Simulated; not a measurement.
# KTiC: one candidate of a structure search

Computed with an electronic-structure code (DFT PBE, scalar-relativistic, plane waves, PAW, unless a step's input says otherwise).

## (1) The structure to begin with

It takes space group Cmmm (No. 65, orthorhombic). Conventional cell: a = 5.843 Å, b = 6.390 Å, c = 3.448 Å, α = 90.00°, β = 90.00°, γ = 90.00°. K (site symmetry mmm) has 4 Ti at 2.92 to 3.20 Å as nearest neighbours. Around Ti (site symmetry mmm) lie 2 C at 1.72 Å. C (site symmetry mmm) is surrounded by 2 Ti at 1.72 Å.

As a file:

```xyz
3
Lattice="2.9213 -3.1951 0.0000 2.9213 3.1951 0.0000 0.0000 0.0000 3.4483" Properties=species:S:1:pos:R:3 pbc="T T T"
K     0.0000    0.0000    0.0000
Ti    2.9213    0.0000    0.0000
C     2.9213    0.0000    1.7241
```

The cell is invented: random cell by space group and Wyckoff sites (Cmmm, No. 65). The dimensions are guesses.

## (2) Probe: one point on a coarse mesh

The input, input.yaml:

```yaml
crystal:
  lattice:
    - [2.92126251, -3.19508936, 0.0]
    - [2.92126251, 3.19508936, 0.0]
    - [0.0, 0.0, 3.44825612]
  atoms:
    - { symbol: K, position: [0.0, 0.0, 0.0] }
    - { symbol: Ti, position: [0.5, 0.5, 0.0] }
    - { symbol: C, position: [0.5, 0.5, 0.5] }
basis:
  ecutwfc: 420
kpoints:
  mp_grid: { grid: [4, 4, 6] }
hamiltonian:
  xc: pbe
scf:
  occupations: { method: gaussian, width: 0.1 }
  lower_state_search: "off"
output:
  forces: true
  stress: true
  eigenvalues: true
```

Run with:

```
> dft run input.yaml --threads 1 --pin off --max-ram 2048MiB --backend cpu --events-out ev --progress --plain --runs-dir out
```

What time and memory should one allow on 1 thread of Arm Neoverse V1, shared host?

About 2.1 s, with a peak of 0.33 GiB.
